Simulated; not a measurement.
A first try at a single point in a Gaussian basis of CH8N2Si, SMILES NC(N)[SiH3], using the program, Python API.

The cells in order, each with its output:

In [1]:
```python
import dft as az
```

In [2]:
```python
params = {
    'basis': 'aug-cc-pVDZ',
    'functional': 'b3lyp',
}
```

In [3]:
```python
geometry_ang = [
    ('N', (-0.6309, 1.0274, 0.7626)),
    ('C', (0.2986, 0.041, 0.4842)),
    ('N', (-0.3002, -1.1047, 1.1312)),
    ('Si', (0.712, -0.238, -1.3505)),
    ('H', (-1.5239, 0.8944, 0.1936)),
    ('H', (-0.3232, 1.9902, 0.4326)),
    ('H', (1.273, 0.3087, 0.9776)),
    ('H', (-0.384, -0.8125, 2.1082)),
    ('H', (-1.198, -1.2578, 0.8223)),
    ('H', (-0.6282, -0.6181, -2.0139)),
    ('H', (1.1071, 1.0152, -1.9517)),
    ('H', (1.6748, -1.301, -1.5621)),
]
geometry = az.Crystal.molecule()
for symbol, xyz in geometry_ang:
    geometry = geometry.atom(symbol, xyz)
```

In [4]:
```python
calculation = (
    geometry.calculation()
    .basis(gaussian=params['basis'])  # the orbital basis, by name
    .functional(params['functional'])
    .hubbard('N', 'p', u_eff=4.0)  # on-site correction of the localised shell
)
done = calculation.run(threads=1, pin='off')
rep = done.report

rep['published_state_doubts']
```
```text
Traceback (most recent call last):
  File "<cell 4>", line 7, in <module>
    done = calculation.run(threads=1, pin='off')
  ...
dft.RefusalError: invalid value for `basis.gaussian`: such a run doesn't read hamiltonian.hubbard; remove what it names
```

What is wrong, and how is it mended?

The fault: a Hubbard U isn't read in a Gaussian basis. The change:

```diff
--- before
+++ after
@@
     .functional(params['functional'])
-    .hubbard('N', 'p', u_eff=4.0)  # on-site correction of the localised shell
 )
```

The cells in order, each with its output:

(earlier cells as before)

```python
calculation = (
    geometry.calculation()
    .basis(gaussian=params['basis'])  # the orbital basis, by name
    .functional(params['functional'])
)
done = calculation.run(threads=1, pin='off')
rep = done.report

rep['published_state_doubts']
```

    []

```python
rep['free_energy_ev']
```

    -12025.105688749332

```python
{key: value for key, value in rep.items() if isinstance(value, (int, float)) and 'ev' in key}
```

    {'free_energy_ev': -12025.105688749332, 'reference_energy_ev': -12025.105688749332}

```python
for key in ('converged', 'free_energy_ev', 'reference_energy_ev', 'n_frozen', 'n_occupied', 'n_virtual'):
    print(f'{key:22s} {rep[key]}')
```

    converged              True
    free_energy_ev         -12025.105688749332
    reference_energy_ev    -12025.105688749332
    n_frozen               0
    n_occupied             [21, 21]
    n_virtual              [147, 147]

Reading the output:
- Total energies depend on the basis set; only differences at equal settings carry meaning.
- The geometry is a force-field or estimated start, not a minimum of this method, and the basis set is short of its limit.
- b3lyp holds the VWN-RPA fit, as in Gaussian; the form of ORCA and Turbomole is b3lyp5.
- Timing: 4.2 s on 1 thread of Intel(R) Xeon(R) 6975P-C (Granite Rapids), on a shared host, peak memory 0.38 GiB.

(Lines on the test bed's own set-up are left out of the output.)
